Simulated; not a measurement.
This script drives the Python package of the program (0.2.0).

`bde_c3h5brsi.py`
```python
"""X-H bond energies of C3H5BrSi without relaxation."""

import dft

params = {
    "basis_set": "6-31G*",
    "functional": "hf",
}


def total_energy(molecule, charge=0, unpaired=0):
    calc = (
        molecule.calculation()
        .basis(gaussian=params["basis_set"])  # atom-centred Gaussian functions
        .functional(params["functional"])
    )
    if charge:
        calc = calc.charge(charge)
    if unpaired:
        calc = calc.spin("collinear", total=unpaired)
    return calc.run(threads=1, backend="cpu").report["free_energy_ev"]

def without(molecule, index):
    rest = dft.Crystal.molecule()
    for i, site in enumerate(molecule.cartesian_sites):
        if i != index:
            rest = rest.atom(site.symbol, site.position_ang)
    return rest

geometry_ang = [
    ("C", (-1.7622, 1.6377, 1.0569)),
    ("C", (-0.9308, 1.1471, 0.4294)),
    ("Si", (0.4152, 0.3212, -0.5474)),
    ("C", (0.8392, -1.3982, 0.0369)),
    ("Br", (-0.151, 0.2466, -2.687)),
    ("H", (-2.5971, 2.1736, 1.585)),
    ("H", (1.7217, 1.1219, -0.4253)),
    ("H", (1.1139, -1.4066, 1.0833)),
    ("H", (-0.1272, -2.0138, -0.007)),
    ("H", (1.5615, -1.8807, -0.5219)),
]
c3h5brsi = dft.Crystal.molecule()
for symbol, xyz in geometry_ang:
    c3h5brsi = c3h5brsi.atom(symbol, xyz)

whole = total_energy(c3h5brsi, 0)
hydrogen = total_energy(dft.Crystal.molecule().atom("H", (0, 0, 0)), 0, 1)
print(f"E(molecule) = {whole:.5f} eV, E(H) = {hydrogen:.5f} eV")
for index in [5, 6, 9]:
    radical = total_energy(without(c3h5brsi, index), 0, 1)
    print(f"H{index}: homolysis {96.485332 * (radical + hydrogen - whole):.1f} kJ/mol")
    anion = total_energy(without(c3h5brsi, index), -1)
    print(f"H{index}: loss of a proton {96.485332 * (anion - whole):.1f} kJ/mol")
```

It is started by `python bde_c3h5brsi.py`. How long does it take on 1 thread of Arm Neoverse V2, with other jobs on the host, and how much memory does it need?

It took about 24 s, with a peak of 0.47 GiB, for 8 runs of the engine.

Output of `python bde_c3h5brsi.py`:
```text
E(molecule) = -81022.72781 eV, E(H) = -13.55761 eV
H5: homolysis 444.5 kJ/mol
H5: loss of a proton 1613.6 kJ/mol
H6: homolysis 313.8 kJ/mol
H6: loss of a proton 1657.8 kJ/mol
H9: homolysis 384.4 kJ/mol
H9: loss of a proton 1721.5 kJ/mol
```

What to keep in mind:
- Total energies depend on the basis set; only differences at equal settings carry meaning.
- The geometry is a force-field or estimated start, not a minimum of this method, and the basis set is short of its limit. All parts are taken at fixed geometry, without zero-point energy.
- The expectation value of S² is noticeably off S(S+1) in at least one run, so that state is spin-contaminated.
- Hartree-Fock leaves correlation out, so bond, atomisation and ionisation energies come out well too low.
- The spin-orbit lowering of heavy atoms is left out.
- Anions want diffuse functions, which this basis lacks.
